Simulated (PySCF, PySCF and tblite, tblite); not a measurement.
# C6H13N: a path driven as rotation about a bond, and NMR exchange

Aim: the barrier and rate of rotation about a bond in C6H13N (`C=C(C)N(C)CC`), and what it does to NMR lines.

Computed with tblite 0.8.0 (tight binding) and PySCF 2.14.0 (DFT, with response routines of our own); each step states its level. Atoms count from 0 throughout.

## (1) The molecule as given

20 atoms, charge 0, multiplicity 1; geometry from: force field or distance geometry start.

Bonds of the start (Å): C0–C1 1.33, C0–H7 1.09, C0–H8 1.09, C1–C2 1.52, C1–N3 1.41, C2–H10 1.10, C2–H11 1.09, C2–H9 1.09, C4–H12 1.09, C4–H13 1.10, C4–H14 1.09, C5–C6 1.52, C5–H15 1.11, C5–H16 1.09, C6–H17 1.09, C6–H18 1.09, C6–H19 1.09, N3–C4 1.46, N3–C5 1.47.

## (2) GFN2-xTB relaxation, start minimum

Job settings and geometry (Å):

```
{"job": {"xc": "GFN2-xTB", "basis": "xTB", "kind": "relax"}, "charge": 0, "multiplicity": 1}
C     -2.314800    -0.149200     0.418300
C     -1.031100    -0.489600     0.339800
C     -0.697500    -1.972400     0.221600
N      0.035800     0.431600     0.396500
C     -0.192000     1.868900     0.524000
C      1.434900     0.051400     0.151800
C      1.779100     0.184600    -1.327000
H     -2.639300     0.887400     0.521900
H     -3.108400    -0.892400     0.379400
H     -0.122700    -2.311300     1.080900
H     -1.612000    -2.591200     0.179300
H     -0.149600    -2.168400    -0.699100
H      0.741500     2.430300     0.625500
H     -0.701700     2.244500    -0.377200
H     -0.795500     2.107400     1.405100
H      2.105700     0.697400     0.751100
H      1.653000    -0.962800     0.500000
H      2.819600    -0.107000    -1.498900
H      1.141500    -0.460900    -1.930800
H      1.648400     1.212300    -1.665400
```

Launch:

```
OMP_NUM_THREADS=1 python ens_run.py task.json out
```

This one command runs the whole study; its stages follow in the order run.

The log of the run:

```text
step      E/eV     max force
  0    -608.70255    0.876
  1    -608.73966    0.832
  2    -608.77146    0.436
  3    -608.80923    0.366
  4    -608.82504    0.273
  5    -608.83364    0.236
  6    -608.84050    0.187
  7    -608.84410    0.138
  8    -608.84639    0.111
  9    -608.84848    0.132
 10    -608.85057    0.134
 11    -608.85231    0.123
 12    -608.85372    0.121
 13    -608.85508    0.100
 14    -608.85648    0.083
 15    -608.85753    0.079
 16    -608.85810    0.052
 17    -608.85845    0.043
 18    -608.85876    0.039
 19    -608.85904    0.040
 20    -608.85925    0.029
 21    -608.85942    0.034
 22    -608.85964    0.036
 23    -608.85996    0.051
 24    -608.86043    0.070
 25    -608.86099    0.067
 26    -608.86161    0.068
 27    -608.86228    0.074
 28    -608.86300    0.059
 29    -608.86367    0.057
 30    -608.86423    0.045
 31    -608.86466    0.049
 32    -608.86506    0.048
 33    -608.86546    0.049
 34    -608.86581    0.049
 35    -608.86608    0.046
 36    -608.86633    0.048
 37    -608.86661    0.045
 38    -608.86692    0.041
 39    -608.86719    0.035
 40    -608.86741    0.034
 41    -608.86763    0.035
 42    -608.86794    0.042
 43    -608.86835    0.054
 44    -608.86880    0.050
 45    -608.86924    0.048
 46    -608.86965    0.045
 47    -608.87005    0.056
 48    -608.87046    0.050
 49    -608.87086    0.058
 50    -608.87133    0.070
 51    -608.87193    0.069
 52    -608.87261    0.071
 53    -608.87320    0.062
 54    -608.87366    0.056
 55    -608.87410    0.061
 56    -608.87467    0.057
 57    -608.87533    0.062
 58    -608.87589    0.053
 59    -608.87635    0.043
 60    -608.87680    0.058
 61    -608.87724    0.075
 62    -608.87774    0.057
 63    -608.87820    0.041
 64    -608.87844    0.040
 65    -608.87874    0.042
 66    -608.87904    0.041
 67    -608.87926    0.041
 68    -608.87936    0.027
 69    -608.87943    0.016
 70    -608.87947    0.011
 71    -608.87949    0.009
 72    -608.87950    0.010
 73    -608.87952    0.013
 74    -608.87955    0.013
 75    -608.87959    0.012
 76    -608.87962    0.013
 77    -608.87965    0.014
 78    -608.87968    0.016
 79    -608.87972    0.016
 80    -608.87976    0.015
 81    -608.87980    0.014
 82    -608.87983    0.015
 83    -608.87987    0.015
 84    -608.87991    0.016
 85    -608.87994    0.014
 86    -608.87997    0.011
 87    -608.88000    0.013
 88    -608.88004    0.014
 89    -608.88008    0.017
 90    -608.88012    0.014
 91    -608.88014    0.009
 92    -608.88016    0.008
 93    -608.88016    0.007
 94    -608.88017    0.005
 95    -608.88017    0.003
 96    -608.88017    0.003
 97    -608.88018    0.003
```

Hardware: 1 thread of Arm Neoverse V1, shared host.

The energy fell by 0.178 eV, and the atoms moved 0.24 Å (root mean square).

## (3) Relaxed scan, rotation

Job settings and geometry (Å):

```
{"job": {"xc": "GFN2-xTB", "basis": "xTB", "coordinate": [["t", [0, 1, 3, 4], 0.25], ["t", [0, 1, 3, 5], 0.25], ["t", [2, 1, 3, 4], 0.25], ["t", [2, 1, 3, 5], 0.25]], "kind": "drive"}, "charge": 0, "multiplicity": 1}
C     -2.212339    -0.081813     0.158248
C     -0.954754    -0.488459     0.343092
C     -0.641566    -1.960297     0.383513
N      0.108975     0.369064     0.596735
C     -0.170756     1.783817     0.650173
C      1.431586     0.030022     0.118463
C      1.611239     0.236543    -1.389294
H     -2.506881     0.948754     0.104229
H     -3.006048    -0.799798     0.059838
H     -0.057217    -2.204316     1.269167
H     -1.567019    -2.527962     0.414279
H     -0.083735    -2.274324    -0.498070
H      0.727268     2.307664     0.975896
H     -0.488628     2.200159    -0.314199
H     -0.959327     1.963671     1.380986
H      2.150384     0.655549     0.657612
H      1.648336    -1.008390     0.370915
H      2.601694    -0.089210    -1.697024
H      0.867283    -0.336053    -1.938806
H      1.496359     1.286060    -1.648789
```

The log of the run:

```text
point  coordinate     E/eV
  0    -57.500     -608.85704
  1    -42.800     -608.78864
  2    -27.900     -608.69452
  3    -12.600     -608.62544
  4      2.600     -608.57299
  5     18.100     -608.56770
  6     33.600     -608.65247
  7     48.800     -608.75993
  8     63.300     -608.82907
  9     78.000     -608.85595
 10     92.800     -608.84750
 11    107.700     -608.81679
```

The highest point is number 5, 6.7 kcal/mol above the first.

## (4) Nudged elastic band, leg 1

Changed since step 3:

```diff
@@ -1,2 +1,2 @@
-{"job": {"xc": "GFN2-xTB", "basis": "xTB", "coordinate": [["t", [0, 1, 3, 4], 0.25], ["t", [0, 1, 3, 5], 0.25], ["t", [2, 1, 3, 4], 0.25], ["t", [2, 1, 3, 5], 0.25]], "kind": "drive"}, "charge": 0, "multiplicity": 1}
+{"job": {"xc": "GFN2-xTB", "basis": "xTB", "kind": "neb"}, "charge": 0, "multiplicity": 1}
 C     -2.212339    -0.081813     0.158248
```

The log of the run:

```text
image   E - E0 / eV
  0       0.0000
  1       0.1010
  2       0.2569
  3       0.3314
  4       0.2362
  5       0.0955
  6       0.0202
```

The highest point is number 3, 7.6 kcal/mol above the first.

## (5) Saddle search, leg 1

Job settings and geometry (Å):

```
{"job": {"xc": "GFN2-xTB", "basis": "xTB", "kind": "saddle"}, "charge": 0, "multiplicity": 1}
C     -1.541617    -0.558963    -0.859043
C     -0.810372    -0.692696     0.237503
C     -1.151264    -1.691055     1.308150
N      0.358297     0.061083     0.543102
C      0.093819     1.295330     1.244126
C      1.444072     0.094508    -0.412003
C      1.255872     0.833414    -1.744854
H     -1.335937     0.177974    -1.612698
H     -2.392047    -1.193855    -1.040232
H     -1.188577    -1.202136     2.279413
H     -2.108121    -2.165378     1.110526
H     -0.376787    -2.455203     1.356484
H      1.026047     1.670906     1.668489
H     -0.344486     2.080111     0.609825
H     -0.600757     1.096383     2.059875
H      2.287969     0.554877     0.113977
H      1.712277    -0.944845    -0.626948
H      2.218992     0.910398    -2.244695
H      0.583294     0.291691    -2.403176
H      0.869326     1.837456    -1.587820
```

The log of the run:

```text
step      E/eV     max force
  0    -608.54879   0.0341
  1    -608.56109   0.0643
  2    -608.55319   0.0267
  3    -608.55966   0.0218
  4    -608.56457   0.0819
  5    -608.56184   0.0154
  6    -608.56436   0.0149
  7    -608.56655   0.0526
  8    -608.56544   0.0126
  9    -608.56655   0.0212
 10    -608.56747   0.0272
 11    -608.56828   0.0215
 12    -608.56913   0.0385
 13    -608.56983   0.0433
 14    -608.57020   0.0400
 15    -608.57023   0.0456
 16    -608.57037   0.0247
 17    -608.57043   0.0062
 18    -608.57044   0.0024
lowest wavenumbers (cm-1): -84.1 79.1 117.0 181.6 216.3 222.6
```

Point group C1; 1 imaginary mode, 84i cm⁻¹, carried by C2, C0, C6, C4. Steps downhill from it reached both ends.

## (6) Saddle search, other pyramid

Job settings and geometry (Å):

```
{"job": {"xc": "GFN2-xTB", "basis": "xTB", "kind": "saddle"}, "charge": 0, "multiplicity": 1}
C     -1.599244    -0.571546    -0.801536
C     -0.829077    -0.722504     0.264307
C     -1.097828    -1.753357     1.321989
N      0.333658     0.057021     0.551159
C      1.573717    -0.613164     0.235662
C      0.332907     0.829413     1.776034
C      0.701950     0.120010     3.085193
H     -1.419832     0.183180    -1.546247
H     -2.452869    -1.206019    -0.968696
H     -1.180054    -1.271597     2.294455
H     -2.010847    -2.304192     1.116122
H     -0.261462    -2.448670     1.372791
H      2.394514     0.096310     0.343680
H      1.778663    -1.490164     0.867471
H      1.537724    -0.947631    -0.801462
H      1.046189     1.648900     1.621518
H     -0.663736     1.267827     1.875670
H      0.765256     0.856938     3.882491
H     -0.047319    -0.615325     3.363576
H      1.666669    -0.373674     2.998911
```

The log of the run:

```text
step      E/eV     max force
  0    -608.37992   0.7290
  1    -608.47052   0.3757
  2    -608.51837   0.2626
  3    -608.54516   0.2148
  4    -608.55958   0.1598
  5    -608.55883   0.3283
  6    -608.56255   0.0847
  7    -608.56367   0.0888
  8    -608.56392   0.0495
  9    -608.56322   0.1346
 10    -608.56401   0.0177
 11    -608.56405   0.0095
 12    -608.56402   0.0120
 13    -608.56402   0.0046
 14    -608.56402   0.0017
lowest wavenumbers (cm-1): -66.5 82.9 165.6 195.1 205.9 228.3
```

Point group C1; 1 imaginary mode, 66i cm⁻¹, carried by C0, C2, C6, C4. It was not shown to link both ends.

## (7) Shieldings, start: PBE0/pcSseg-1

Job settings and geometry (Å):

```
{"job": {"kind": "nmr", "xc": "PBE0", "basis": "pcSseg-1", "pop": false}, "charge": 0, "multiplicity": 1}
C     -2.212339    -0.081813     0.158248
C     -0.954754    -0.488459     0.343092
C     -0.641566    -1.960297     0.383513
N      0.108975     0.369064     0.596735
C     -0.170756     1.783817     0.650173
C      1.431586     0.030022     0.118463
C      1.611239     0.236543    -1.389294
H     -2.506881     0.948754     0.104229
H     -3.006048    -0.799798     0.059838
H     -0.057217    -2.204316     1.269167
H     -1.567019    -2.527962     0.414279
H     -0.083735    -2.274324    -0.498070
H      0.727268     2.307664     0.975896
H     -0.488628     2.200159    -0.314199
H     -0.959327     1.963671     1.380986
H      2.150384     0.655549     0.657612
H      1.648336    -1.008390     0.370915
H      2.601694    -0.089210    -1.697024
H      0.867283    -0.336053    -1.938806
H      1.496359     1.286060    -1.648789
```

The log of the run:

```text
coarse grid: 15640 points
cycle   1  E = -290.6946382153  dE =  7.106e-01  |g| = 4.649e-01  |ddm| = 3.790e+00
cycle   2  E = -290.6839043755  dE =  1.073e-02  |g| = 5.156e-01  |ddm| = 8.956e-01
cycle   3  E = -290.7517831798  dE = -6.788e-02  |g| = 8.736e-02  |ddm| = 4.917e-01
cycle   4  E = -290.7533679648  dE = -1.585e-03  |g| = 3.769e-02  |ddm| = 1.186e-01
cycle   5  E = -290.7537064219  dE = -3.385e-04  |g| = 5.180e-03  |ddm| = 3.656e-02
cycle   6  E = -290.7537114191  dE = -4.997e-06  |g| = 1.865e-03  |ddm| = 6.525e-03
final grid: 148080 points
cycle   7  E = -290.7961764534  dE = -5.715e-05  |g| = 9.569e-03  |ddm| = 3.618e-02
cycle   8  E = -290.7961693773  dE =  7.076e-06  |g| = 1.105e-02  |ddm| = 1.972e-02
cycle   9  E = -290.7961995252  dE = -3.015e-05  |g| = 1.653e-03  |ddm| = 1.136e-02
cycle  10  E = -290.7962001239  dE = -5.987e-07  |g| = 3.373e-04  |ddm| = 1.668e-03
cycle  11  E = -290.7962001485  dE = -2.455e-08  |g| = 1.009e-04  |ddm| = 3.283e-04
cycle  12  E = -290.7962001506  dE = -2.153e-09  |g| = 3.476e-05  |ddm| = 1.053e-04
cycle  13  E = -290.7962001509  dE = -2.849e-10  |g| = 5.450e-06  |ddm| = 3.171e-05
converged SCF energy = -290.7962001509

GIAO shielding tensors (ppm)
atom      isotropic    diamagn.    paramagn.     s11        s22        s33       span
  0 C       98.550     255.436    -156.885     22.118    116.713    156.820    134.702
  1 C       33.976     255.862    -221.885    -73.977     42.894    133.012    206.989
  2 C      163.108     248.021     -84.913    146.925    157.443    184.955     38.030
  3 N      177.798     330.537    -152.738    110.248    192.586    230.561    120.313
  4 C      147.640     248.118    -100.478    127.151    133.678    182.091     54.940
  5 C      136.883     247.063    -110.180    115.175    126.480    168.994     53.819
  6 C      174.890     250.147     -75.257    161.437    175.912    187.320     25.883
  7 H       28.178      33.746      -5.568     24.943     25.901     33.689      8.746
  8 H       27.772      31.734      -3.962     25.127     26.483     31.706      6.580
  9 H       29.859      30.321      -0.462     25.494     28.543     35.539     10.044
 10 H       29.813      29.806       0.007     25.375     28.850     35.215      9.840
 11 H       29.711      31.041      -1.330     25.399     29.523     34.211      8.812
 12 H       29.261      31.319      -2.058     25.017     27.598     35.169     10.153
 13 H       28.963      32.267      -3.304     25.068     27.051     34.771      9.703
 14 H       28.739      31.249      -2.510     24.720     26.385     35.113     10.393
 15 H       28.916      32.099      -3.183     24.278     28.295     34.175      9.897
 16 H       28.147      32.948      -4.801     23.650     28.745     32.046      8.396
 17 H       31.163      29.526       1.637     27.152     27.642     38.694     11.542
 18 H       30.915      32.097      -1.183     26.360     30.864     35.520      9.159
 19 H       30.488      31.392      -0.904     25.618     30.208     35.638     10.020
```

It took 24 s on 1 thread of Arm Neoverse V1, shared host; peak memory 0.89 GiB.

This run: HOMO -5.51 eV, LUMO 1.28 eV; dipole 1.50 D.

(Continued in part 2 of 2.)
